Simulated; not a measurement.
# TePdSe: one candidate of a structure search, part 2 of 4

The task: take a trial cell of TePdSe to zero force and stress.

DFT PBE, scalar-relativistic, plane waves, PAW. The steps go on from the part before.

### Step 4. Coarse relaxation

Input file input.yaml:

```yaml
crystal:
  lattice:
    - [4.15967794, 0.0, 0.0]
    - [0.0, 4.15967794, 0.0]
    - [0.0, 0.0, 9.55831601]
  atoms:
    - { symbol: Te, position: [0.5, 0.0, 0.70696989] }
    - { symbol: Te, position: [0.0, 0.5, 0.29303011] }
    - { symbol: Pd, position: [0.0, 0.0, 0.5] }
    - { symbol: Pd, position: [0.5, 0.5, 0.5] }
    - { symbol: Se, position: [0.0, 0.0, 0.0] }
    - { symbol: Se, position: [0.5, 0.5, 0.0] }
basis:
  ecutwfc: 420
kpoints:
  mp_grid: { grid: [4, 4, 2] }
hamiltonian:
  xc: pbe
scf:
  occupations: { method: gaussian, width: 0.1 }
  lower_state_search: "off"
output:
  forces: true
  stress: true
  eigenvalues: true
relax:
  adjacent_minimum: "off"
  f_tol: 0.04
  max_steps: 70
  cell: { stress_tol: 0.4 }
```

Command:

```
> dft run input.yaml --threads 1 --pin off --max-ram 2560MiB --backend cpu --events-out ev --progress --plain --runs-dir out
```

What it wrote:

```text
Warning: RAYON_NUM_THREADS=1 ignored (pool sized by the plan → 1); use --threads N
Engine: dft, aarch64-unknown-linux-gnu
Pseudopotentials: kind: paw
Pseudopotential: Te, paw, valence charge 16, recommended cutoff 420 eV (normal), Te.paw
Pseudopotential: Pd, paw, valence charge 18, recommended cutoff 420 eV (normal), Pd.paw
Pseudopotential: Se, paw, valence charge 16, recommended cutoff 420 eV (normal), Se.paw
Functional definition: PBE
  parameter kappa = 0.804
  parameter beta = 0.06672455060314922
  exchange = pbe_x(kappa = kappa, mu = beta*pi^2/3)
  correlation = pbe_c(beta = beta)
Crystal: 6 atoms, lattice volume = 165.387 Å³
Basis set: ecut = 420 eV, 3231 PW (Γ), exchange–correlation on 60×60×128 points (8 copies of the dense FFT grid, shifted against one another)
Bands: 60, of which v1, the nominal top of the filled ones, is band 50 counted from 1 (49 counted from 0)
Symmetry: 16 space group operations
Space group: P4/nmm (ITA 129), of the structure as read, at distance tolerance 5.5e-5 Å
k-points: 12 of 32
Non-local potential: Te, projectors of the file, l = 0: 2, l = 1: 2, l = 2: 2, l = 3: 2
Non-local potential: Pd, projectors of the file, l = 0: 2, l = 1: 2, l = 2: 2, l = 3: 1
Non-local potential: Se, projectors of the file, l = 0: 2, l = 1: 2, l = 2: 3, l = 3: 1
PAW form: soft (Blöchl's): semilocal exchange-correlation on the pseudo side does not see the compensation charge
PAW one-centre angular grid: Te, 590 points (default); XC on 64 Gauss nodes
PAW one-centre angular grid: Pd, 590 points (default); XC on 64 Gauss nodes
PAW one-centre angular grid: Se, 590 points (default); XC on 64 Gauss nodes
Initial density: superposition of atomic densities (neutral atoms: chi_scale 0, normalization atom), corrected by the library's trained network
Initial wavefunctions: pseudopotential atomic-orbital guess
Functional: x = pbe(κ = 0.804, μ = 0.2195149727645171), c = pbe(β = 0.06672455060314922)
SCF iter   1: F=—  HF=-38843.463497 eV  |F-HF|=—  |Δ(HF+E_count)|=         —  Δρ=2.35e-3  dr2=1.50e-2  ethr=1.77e-3  ⟨swp⟩=6.2  Hψ=2654  notcnv=0  defer=10
preconditioner: auto → LDOS  [insulator: Δε(μ)=0.151 eV  Ē_g=7.869 eV  σ=0.100 eV  W_gap=0.66  n_scr=54 (ndim 8)  ℏωp=19.2 eV  f_vac=0.087  D(μ)=3.60/eV (n_scr^D=18)  ε∞_Penn≈6.9  β→1.0]
SCF iter   2: F=—  HF=-38843.467272 eV  |F-HF|=—  |Δ(HF+E_count)|=   3.77e-3  Δρ=7.87e-4  dr2=2.73e-3  ethr=1.50e-5  ⟨swp⟩=2.0  Hψ=1134  notcnv=0  defer=28
SCF iter   3: F=—  HF=-38843.467082 eV  |F-HF|=—  |Δ(HF+E_count)|=   1.89e-4  Δρ=3.40e-4  dr2=3.79e-4  ethr=2.73e-6  ⟨swp⟩=2.0  Hψ=1059  notcnv=0  defer=28
SCF iter   4: F=—  HF=-38843.467026 eV  |F-HF|=—  |Δ(HF+E_count)|=   5.66e-5  Δρ=7.12e-5  dr2=6.40e-6  ethr=3.79e-7  ⟨swp⟩=2.0  Hψ=1042  notcnv=0  defer=28
SCF iter   5: F=—  HF=-38843.466980 eV  |F-HF|=—  |Δ(HF+E_count)|=   4.61e-5  Δρ=2.10e-5  dr2=6.19e-7  ethr=6.40e-9  ⟨swp⟩=2.0  Hψ=1272  notcnv=0  defer=28
SCF iter   6: F=-38843.466980 eV  HF=-38843.466980 eV  |F-HF|=1.41e-8  |Δ(HF+E_count)|=   2.46e-7  Δρ=5.76e-6  dr2=5.32e-8  ethr=1.00e-10  ⟨swp⟩=11.6  Hψ=3430  notcnv=0
SCF 1 converged in 6 iterations: F = -38843.466980 eV  dr2 = 5.32e-8
relax step   1: F+E_penalty+E_count = -38843.46698006 eV  Δ(F+E_penalty+E_count) = +0.000e0 eV  max|allowed force component| = 1.812e0 eV/Å  Δτ_max = 0.0000 Å  P = -8.183 GPa  Ω = 165.387 Å³  (6 SCF iters, dr2 threshold 1.00e-7 eV, accepted)
Crystal: 6 atoms, lattice volume = 147.709 Å³
Basis set: ecut = 420 eV, 2895 PW (Γ), exchange–correlation on 60×60×128 points (8 copies of the dense FFT grid, shifted against one another)
Initial density: handed on by an earlier stage of this run
Initial wavefunctions: those handed on with the density
iter 1 solved again at ethr=3.34e-4 eV; its pass at ethr=3.10e-3 eV (dr2=3.34e-1 eV) is discarded
SCF iter   1: F=—  HF=-38844.233834 eV  |F-HF|=—  |Δ(HF+E_count)|=         —  Δρ=1.10e-2  dr2=3.43e-1  ethr=3.34e-4  ⟨swp⟩=2.1  Hψ=3644  notcnv=0
preconditioner: auto → LDOS  [metal: Δε(μ)=0.021 eV  Ē_g=8.778 eV  σ=0.100 eV  W_gap=0.12  n_scr=38 (ndim 8)  ℏωp=20.3 eV  f_vac=0.078  D(μ)=6.67/eV (n_scr^D=56)  β→1.0]
SCF iter   2: F=—  HF=-38844.192931 eV  |F-HF|=—  |Δ(HF+E_count)|=   4.09e-2  Δρ=5.73e-3  dr2=6.70e-2  ethr=3.34e-4  ⟨swp⟩=2.7  Hψ=1252  notcnv=0
SCF iter   3: F=—  HF=-38844.179626 eV  |F-HF|=—  |Δ(HF+E_count)|=   1.33e-2  Δρ=3.62e-3  dr2=2.55e-2  ethr=6.70e-5  ⟨swp⟩=2.1  Hψ=1256  notcnv=0  defer=25
SCF iter   4: F=—  HF=-38844.174519 eV  |F-HF|=—  |Δ(HF+E_count)|=   5.11e-3  Δρ=1.66e-3  dr2=6.64e-3  ethr=2.55e-5  ⟨swp⟩=2.5  Hψ=1002  notcnv=0  defer=25
SCF iter   5: F=—  HF=-38844.173168 eV  |F-HF|=—  |Δ(HF+E_count)|=   1.35e-3  Δρ=4.59e-4  dr2=4.77e-4  ethr=6.64e-6  ⟨swp⟩=2.1  Hψ=929  notcnv=0  defer=25
SCF iter   6: F=—  HF=-38844.173074 eV  |F-HF|=—  |Δ(HF+E_count)|=   9.45e-5  Δρ=7.54e-5  dr2=3.09e-5  ethr=4.77e-7  ⟨swp⟩=2.1  Hψ=952  notcnv=0  defer=25
SCF iter   7: F=—  HF=-38844.173073 eV  |F-HF|=—  |Δ(HF+E_count)|=   7.99e-7  Δρ=1.33e-5  dr2=6.14e-7  ethr=3.09e-8  ⟨swp⟩=2.0  Hψ=776  notcnv=0  defer=25
SCF iter   8: F=-38844.173073 eV  HF=-38844.173073 eV  |F-HF|=5.23e-8  |Δ(HF+E_count)|=   3.62e-8  Δρ=4.77e-6  dr2=6.36e-8  ethr=6.00e-10  ⟨swp⟩=9.3  Hψ=3011  notcnv=0
SCF 2 converged in 8 iterations: F = -38844.173073 eV  dr2 = 6.36e-8
relax step   2: F+E_penalty+E_count = -38844.17307307 eV  Δ(F+E_penalty+E_count) = -7.061e-1 eV  max|allowed force component| = 8.071e-1 eV/Å  Δτ_max = 0.1956 Å  P = +1.967 GPa  Ω = 147.709 Å³  energy of the carried Pulay correction = +2.887e-3 eV  (8 SCF iters, dr2 threshold 6.00e-7 eV, accepted)
Crystal: 6 atoms, lattice volume = 147.329 Å³
Basis set: ecut = 420 eV, 2879 PW (Γ), exchange–correlation on 60×60×128 points (8 copies of the dense FFT grid, shifted against one another)
iter 1 solved again at ethr=9.77e-6 eV; its pass at ethr=3.10e-3 eV (dr2=9.77e-3 eV) is discarded
SCF iter   1: F=—  HF=-38844.237457 eV  |F-HF|=—  |Δ(HF+E_count)|=         —  Δρ=4.02e-3  dr2=9.28e-3  ethr=9.77e-6  ⟨swp⟩=2.1  Hψ=3114  notcnv=0
preconditioner: auto → LDOS  [insulator: Δε(μ)=0.213 eV  Ē_g=8.628 eV  σ=0.100 eV  W_gap=0.82  n_scr=38 (ndim 8)  ℏωp=20.3 eV  f_vac=0.077  D(μ)=2.56/eV (n_scr^D=16)  ε∞_Penn≈6.5  β→1.0]
SCF iter   2: F=—  HF=-38844.238574 eV  |F-HF|=—  |Δ(HF+E_count)|=   1.12e-3  Δρ=1.52e-3  dr2=3.55e-3  ethr=9.28e-6  ⟨swp⟩=2.0  Hψ=1094  notcnv=0
SCF iter   3: F=—  HF=-38844.237455 eV  |F-HF|=—  |Δ(HF+E_count)|=   1.12e-3  Δρ=5.92e-4  dr2=6.27e-4  ethr=3.55e-6  ⟨swp⟩=2.0  Hψ=1098  notcnv=0
SCF iter   4: F=—  HF=-38844.237274 eV  |F-HF|=—  |Δ(HF+E_count)|=   1.81e-4  Δρ=1.15e-4  dr2=2.25e-5  ethr=6.27e-7  ⟨swp⟩=2.0  Hψ=1094  notcnv=0
SCF iter   5: F=—  HF=-38844.237299 eV  |F-HF|=—  |Δ(HF+E_count)|=   2.55e-5  Δρ=2.92e-5  dr2=9.71e-7  ethr=2.25e-8  ⟨swp⟩=2.0  Hψ=1090  notcnv=0
SCF iter   6: F=-38844.237299 eV  HF=-38844.237299 eV  |F-HF|=4.77e-9  |Δ(HF+E_count)|=   8.96e-9  Δρ=5.33e-6  dr2=4.05e-8  ethr=6.00e-10  ⟨swp⟩=6.8  Hψ=2753  notcnv=0
SCF 3 converged in 6 iterations: F = -38844.237299 eV  dr2 = 4.05e-8
relax step   3: F+E_penalty+E_count = -38844.23729907 eV  Δ(F+E_penalty+E_count) = -6.423e-2 eV  max|allowed force component| = 2.128e-1 eV/Å  Δτ_max = 0.1036 Å  P = -0.674 GPa  Ω = 147.329 Å³  energy of the carried Pulay correction = +2.953e-3 eV  (6 SCF iters, dr2 threshold 6.00e-7 eV, accepted)
Crystal: 6 atoms, lattice volume = 147.121 Å³
iter 1 solved again at ethr=6.46e-7 eV; its pass at ethr=3.10e-3 eV (dr2=6.46e-4 eV) is discarded
SCF iter   1: F=—  HF=-38844.242280 eV  |F-HF|=—  |Δ(HF+E_count)|=         —  Δρ=7.60e-4  dr2=5.79e-4  ethr=6.46e-7  ⟨swp⟩=3.0  Hψ=3279  notcnv=0
preconditioner: auto → LDOS  [insulator: Δε(μ)=0.184 eV  Ē_g=8.676 eV  σ=0.100 eV  W_gap=0.74  n_scr=38 (ndim 8)  ℏωp=20.3 eV  f_vac=0.077  D(μ)=3.02/eV (n_scr^D=16)  ε∞_Penn≈6.5  β→1.0]
SCF iter   2: F=—  HF=-38844.242349 eV  |F-HF|=—  |Δ(HF+E_count)|=   6.94e-5  Δρ=4.48e-4  dr2=3.18e-4  ethr=5.79e-7  ⟨swp⟩=2.0  Hψ=1288  notcnv=0
SCF iter   3: F=—  HF=-38844.242253 eV  |F-HF|=—  |Δ(HF+E_count)|=   9.66e-5  Δρ=1.35e-4  dr2=2.60e-5  ethr=3.18e-7  ⟨swp⟩=2.0  Hψ=1264  notcnv=0
SCF iter   4: F=—  HF=-38844.242247 eV  |F-HF|=—  |Δ(HF+E_count)|=   6.07e-6  Δρ=2.09e-5  dr2=7.78e-7  ethr=2.60e-8  ⟨swp⟩=2.0  Hψ=1097  notcnv=0
SCF iter   5: F=-38844.242247 eV  HF=-38844.242247 eV  |F-HF|=1.15e-8  |Δ(HF+E_count)|=   5.42e-8  Δρ=4.41e-6  dr2=2.16e-8  ethr=6.00e-10  ⟨swp⟩=6.2  Hψ=2720  notcnv=0
SCF 4 converged in 5 iterations: F = -38844.242247 eV  dr2 = 2.16e-8
relax step   4: F+E_penalty+E_count = -38844.24224665 eV  Δ(F+E_penalty+E_count) = -4.948e-3 eV  max|allowed force component| = 1.477e-2 eV/Å  Δτ_max = 0.0210 Å  P = -0.047 GPa  Ω = 147.121 Å³  energy of the carried Pulay correction = +2.989e-3 eV  (5 SCF iters, dr2 threshold 6.00e-7 eV, accepted)
Basis set: ecut = 420 eV, 2879 PW (Γ), exchange–correlation on 54×54×128 points (8 copies of the dense FFT grid, shifted against one another)
Initial wavefunctions: pseudopotential atomic-orbital guess (no wavefunctions were taken with the density)
iter 1 solved again at ethr=7.31e-8 eV; its pass at ethr=3.10e-3 eV (dr2=7.31e-5 eV) is discarded
SCF iter   1: F=—  HF=-38844.238355 eV  |F-HF|=—  |Δ(HF+E_count)|=         —  Δρ=1.87e-4  dr2=8.52e-6  ethr=7.31e-8  ⟨swp⟩=3.6  Hψ=4513  notcnv=0
preconditioner: auto → LDOS  [insulator: Δε(μ)=0.186 eV  Ē_g=8.677 eV  σ=0.100 eV  W_gap=0.76  n_scr=38 (ndim 8)  ℏωp=20.3 eV  f_vac=0.078  D(μ)=3.03/eV (n_scr^D=16)  ε∞_Penn≈6.5  β→1.0]
SCF iter   2: F=—  HF=-38844.238362 eV  |F-HF|=—  |Δ(HF+E_count)|=   7.07e-6  Δρ=8.53e-5  dr2=8.69e-6  ethr=8.52e-9  ⟨swp⟩=2.0  Hψ=1324  notcnv=0
SCF iter   3: F=—  HF=-38844.238360 eV  |F-HF|=—  |Δ(HF+E_count)|=   2.52e-6  Δρ=2.39e-5  dr2=9.87e-7  ethr=8.52e-9  ⟨swp⟩=2.0  Hψ=1316  notcnv=0
SCF iter   4: F=—  HF=-38844.238360 eV  |F-HF|=—  |Δ(HF+E_count)|=   2.87e-7  Δρ=4.00e-6  dr2=2.22e-8  ethr=9.87e-10  ⟨swp⟩=2.0  Hψ=1292  notcnv=0
SCF iter   5: F=-38844.238360 eV  HF=-38844.238360 eV  |F-HF|=2.30e-9  |Δ(HF+E_count)|=   3.83e-9  Δρ=1.23e-6  dr2=2.77e-9  ethr=3.84e-12  ⟨swp⟩=7.2  Hψ=2981  notcnv=0
SCF 5 converged in 5 iterations: F = -38844.238360 eV  dr2 = 2.77e-9
relax step   5: F+E_penalty+E_count = -38844.23835958 eV  Δ(F+E_penalty+E_count) = +3.887e-3 eV  max|allowed force component| = 1.490e-2 eV/Å  Δτ_max = 0.0000 Å  P = -0.035 GPa  Ω = 147.121 Å³  stress off target by 5.57e-2 GPa  SCF on the basis re-selected at this cell (its energy is not comparable with the rows above)  (5 SCF iters)
basis re-selected at this cell: Δ(F+E_penalty+E_count) = +3.887e-3 eV, ΔP = +0.013 GPa vs the last step (what re-selecting the basis moved, of the pressure what is left beyond the Pulay correction that the steps carried, after the strain that the cell walked since its last selection, with what the two solves' SCF thresholds leave and, on support functions, any second-order correction that the steps lacked; it is no measure of the basis error at this ecutwfc). The dense FFT grid was sized anew with the basis: this SCF ran on 27×27×64 points, the steps before it on 30×30×64, so part of this shift can come from that change (see relax.cell in the input reference). This SCF's stress stands 5.57e-2 GPa from its target on what of the cell is left free (relax.cell.stress_tol is 4.00e-1 GPa) and its largest allowed force component is 1.49e-2 eV/Å (relax.f_tol is 4.00e-2 eV/Å): within both
SCF converged after 5 iterations
Free energy (F): -38844.238360 eV
Harris-Foulkes:  -38844.238360 eV  (|F-HF|=2.30e-9)
Internal energy: -38844.223205 eV  (E = F + TS)
E sigma→0 (E₀):  -38844.230782 eV
Entropy (-TS):   -0.015154 eV (-2.526 meV/atom)
Fermi energy:    10.868958 eV
--- Per-component energies (eV) ---
  E_band       = -1784.158681
  E_kinetic    = 1621.252823
  E_local      = -13437.062951  (includes V_loc(G=0)·N_el)
  E_nonlocal   = -1374.754694
  E_hartree    = 6608.639166
  E_xc         = -792.238124
  E_vxc        = -825.109334  (∫ρ·V_xc dr)
  E_paw        = -20650.351880  (= ΣΔE_a)
  E_vpaw       = -985.763677  (= ΣTr[D̂ρ^β])
  E_aug_tail   = -0.001157  (compensation charges beyond the density's cutoff)
  E_ewald      = -10819.706389
  E_smearing   = -0.015154  (= −TS)
  E_closure    = 0.000000  (closes the sum)
  Σ components = -38844.238360   (vs F -38844.238360, Δ=0.00e0)
--- Forces (eV/Å), atoms counted from 1 ---
  atom   1  Te    -0.00000000    -0.00000000     0.01490231
  atom   2  Te     0.00000000     0.00000000    -0.01490231
  atom   3  Pd    -0.00000000     0.00000000     0.00000000
  atom   4  Pd     0.00000000    -0.00000000    -0.00000000
  atom   5  Se     0.00000000    -0.00000000    -0.00000000
  atom   6  Se    -0.00000000     0.00000000     0.00000000
  max |Σ_I F_I| component: 5.20e-18 eV/Å
--- Stress (GPa, compression-positive) ---
       -0.055712      -0.000000      -0.000000
       -0.000000      -0.055712      -0.000000
       -0.000000      -0.000000       0.007530
  P = ⅓ Tr σ = -0.0346 GPa (-0.346 kbar)
--- Band table (eV; the first three rows and the last of 12) ---
  k-point 0: bands = ["-73.9611", "-73.9349", "-39.7651", "-39.7417", "-39.7417", "-39.7322", "-39.5891", "-39.5891", "-37.3562", "-37.3463", "-37.3331", "-37.3183", "-37.2251", "-37.2251", "-37.2191", "-37.2191", "-37.1897", "-37.1760", "-26.6126", "-26.6105", "-26.6048", "-26.6046", "-26.6022", "-26.6022", "-26.6012", "-26.6012", "-26.5941", "-26.5941", "-3.9707", "-1.4035", "-1.0472", "0.4432", "4.9961", "5.2904", "6.0429", "6.0429", "6.1296", "6.7856", "6.7856", "7.3094", "7.8743", "7.8743", "8.1705", "8.2114", "9.2199", "10.0908", "10.0908", "10.1364", "10.7603", "11.3441", "11.8091", "11.8091", "13.3453", "13.3453", "13.9603", "15.0907", "16.3424", "16.3921", "16.6076", "17.4222"]
  k-point 1: bands = ["-73.9611", "-73.9349", "-39.7651", "-39.7417", "-39.7417", "-39.7322", "-39.5891", "-39.5891", "-37.3562", "-37.3463", "-37.3331", "-37.3183", "-37.2251", "-37.2251", "-37.2191", "-37.2191", "-37.1897", "-37.1760", "-26.6126", "-26.6105", "-26.6048", "-26.6046", "-26.6022", "-26.6022", "-26.6012", "-26.6012", "-26.5941", "-26.5941", "-3.9629", "-1.5848", "-0.8350", "0.4433", "4.6865", "5.5107", "6.0001", "6.0001", "6.1296", "6.9025", "6.9025", "6.9346", "7.8037", "7.8037", "8.1565", "9.2200", "9.5735", "9.9529", "9.9529", "10.1092", "10.1364", "10.8119", "12.1057", "12.1057", "13.2873", "13.2873", "14.7398", "14.9331", "15.4150", "16.0341", "16.7182", "16.7427"]
  k-point 2: bands = ["-73.9573", "-73.9387", "-39.7602", "-39.7370", "-39.7205", "-39.7195", "-39.6126", "-39.6116", "-37.3507", "-37.3442", "-37.3349", "-37.3239", "-37.2242", "-37.2242", "-37.2200", "-37.2199", "-37.1876", "-37.1780", "-26.6110", "-26.6096", "-26.6051", "-26.6050", "-26.6024", "-26.6021", "-26.6017", "-26.6013", "-26.5934", "-26.5934", "-3.5168", "-1.1444", "-0.9476", "-0.4575", "5.3443", "5.7160", "5.8497", "6.1539", "6.6150", "6.8673", "7.2184", "7.3903", "7.6518", "7.7483", "7.9136", "8.5232", "8.7930", "8.8675", "8.9295", "9.7793", "10.9992", "11.2979", "11.3309", "11.5125", "11.6957", "12.0828", "15.1605", "15.8050", "16.1718", "16.5089", "17.2032", "18.0970"]
  k-point 11: bands = ["-73.9479", "-73.9479", "-39.7596", "-39.7596", "-39.7484", "-39.7484", "-39.5749", "-39.5749", "-37.3393", "-37.3393", "-37.3382", "-37.3382", "-37.2257", "-37.2257", "-37.2186", "-37.2186", "-37.1819", "-37.1819", "-26.6063", "-26.6063", "-26.6061", "-26.6061", "-26.6038", "-26.6038", "-26.6014", "-26.6014", "-26.5915", "-26.5915", "-1.7259", "-1.7259", "-0.5055", "-0.5055", "4.8020", "4.8020", "5.3271", "5.3271", "6.7868", "6.7868", "6.8890", "6.8890", "7.2352", "7.2352", "8.5884", "8.5884", "8.6385", "8.6385", "8.8654", "8.8654", "9.0351", "9.0351", "10.9977", "10.9977", "14.3928", "14.3928", "14.6984", "14.6984", "16.7010", "16.7010", "18.2721", "18.2721"]
--- Relaxed structure (4 steps of the walk, 4 accepted, 1 SCFs on fresh bases) ---
  F+E_penalty+E_count = -38844.23835958 eV   max|allowed force component| = 1.490e-2 eV/Å   (the final SCF, on the basis selected at the relaxed cell)
  cell:  # Å, volume = 147.1210 Å³
    - [3.9893722065335626, -1.5142167005064383e-33, -1.6704273089171174e-33]
    - [-1.8061138957847877e-33, 3.9893722065335626, 6.5220779570006225e-34]
    - [-3.838391414111185e-33, 1.498675692062524e-33, 9.244120780385138]
  atoms:
    - { symbol: Te, position: [0.5, 2.9178631564179283e-35, 0.6951452245455257] }
    - { symbol: Te, position: [-8.44010003922539e-35, 0.5, 0.3048547754544743] }
    - { symbol: Pd, position: [1.683679384967762e-33, 8.922391470038295e-36, 0.5000000000000001] }
    - { symbol: Pd, position: [0.5, 0.5, 0.5000000000000001] }
    - { symbol: Se, position: [-1.7569876824513202e-33, -2.0015094378734495e-35, 7.052240999673044e-35] }
    - { symbol: Se, position: [0.5, 0.5, 1.0074629999532916e-35] }
```

Run time: 43 s. Hardware: 1 thread of Arm Neoverse V1, shared host; peak memory 0.46 GiB.

The steps of the relaxation:

```csv
step,energy from step 1 (eV/cell),largest force component (eV/Å),pressure (GPa),volume (Å³)
1,0.0000,1.8119,-8.18,165.39
2,-0.7061,0.8071,1.97,147.71
3,-0.7703,0.2128,-0.67,147.33
4,-0.7753,0.0148,-0.05,147.12
5,-0.7714,0.0149,-0.03,147.12
```

Step 1 is the start. Step 5 repeats the geometry before it on a plane-wave basis chosen anew for that cell, so its energy need not be comparable with the rows above.

|  | before | after | change |
| --- | --- | --- | --- |
| a (Å) | 4.160 | 3.989 | -4.1 % |
| b (Å) | 4.160 | 3.989 | -4.1 % |
| c (Å) | 9.558 | 9.244 | -3.3 % |
| volume (Å³/atom) | 27.56 | 24.52 | -11.0 % |
| shortest distance (Å) | 2.870 | 2.689 | -6.3 % |
| space group (0.01 Å) | P4/nmm | P4/nmm | same |

Forces and stress were held to the start's 16 operations: a distortion of lower symmetry was not tested.

### Step 5. Spin check on a coarse mesh

Input file input.yaml:

```yaml
crystal:
  lattice:
    - [3.9893722065, 0.0, 0.0]
    - [0.0, 3.9893722065, 0.0]
    - [0.0, 0.0, 9.2441207804]
  atoms:
    - { symbol: Te, position: [0.5, 0.0, 0.6951452245] }
    - { symbol: Te, position: [0.0, 0.5, 0.3048547755] }
    - { symbol: Pd, position: [0.0, 0.0, 0.5], spin: 1.0 }
    - { symbol: Pd, position: [0.5, 0.5, 0.5], spin: 1.0 }
    - { symbol: Se, position: [0.0, 0.0, 0.0] }
    - { symbol: Se, position: [0.5, 0.5, 0.0] }
basis:
  ecutwfc: 420
kpoints:
  mp_grid: { grid: [4, 4, 2] }
hamiltonian:
  xc: pbe
scf:
  occupations: { method: gaussian, width: 0.1 }
  lower_state_search: "off"
output:
  forces: true
  stress: true
  eigenvalues: true
  populations: true
magnetization:
  spin_polarized: true
```

Command:

```
> dft run input.yaml --threads 1 --pin off --max-ram 2560MiB --backend cpu --events-out ev --progress --plain --runs-dir out
```

What it wrote, shortened:

```text
[...]
SCF converged after 16 iterations
Magnetization: 0.0000 μB (50.0000 up, 50.0000 down)
Absolute magnetization: 0.0000 μB (∫|ρ↑−ρ↓|, with the PAW one-centre terms)
Spin contamination: 0.0000 ħ² per cell (⟨S²⟩ above its minimum at these occupations)
[...]
        0.000000       0.000000       0.007515
  P = ⅓ Tr σ = -0.0346 GPa (-0.346 kbar)
--- Band table (eV; the first three rows and the last of 24) ---
[...]
--- Löwdin populations: 6 sites ---
  site symbol       q [e]    m [muB]
     0     Te     16.2682     0.0000
     1     Te     16.2682     0.0000
     2     Pd     17.2950     0.0000
     3     Pd     17.2950     0.0000
     4     Se     16.0915     0.0000
     5     Se     16.0915     0.0000
  spilling = 0.006907 (of n_electrons = 100.000000)
```

Run time: 31 s. Hardware: 1 thread of Arm Neoverse V1, shared host; peak memory 0.51 GiB.

Site by site:

```tsv
atom	Löwdin electrons
Te1	16.27
Te2	16.27
Pd3	17.29
Pd4	17.29
Se5	16.09
Se6	16.09
```

The Löwdin counts miss 0.69 of the 100 electrons, which the atomic orbitals do not span, so they are no charges.

The same cell is solved with trial moments on Pd. The largest site moment that stays is 0.00 μB and the cell's total 0.00 μB. The workflow keeps spin only above 0.25 μB on a site, so the next run goes without spin.

(Continued in part 3 of 4.)
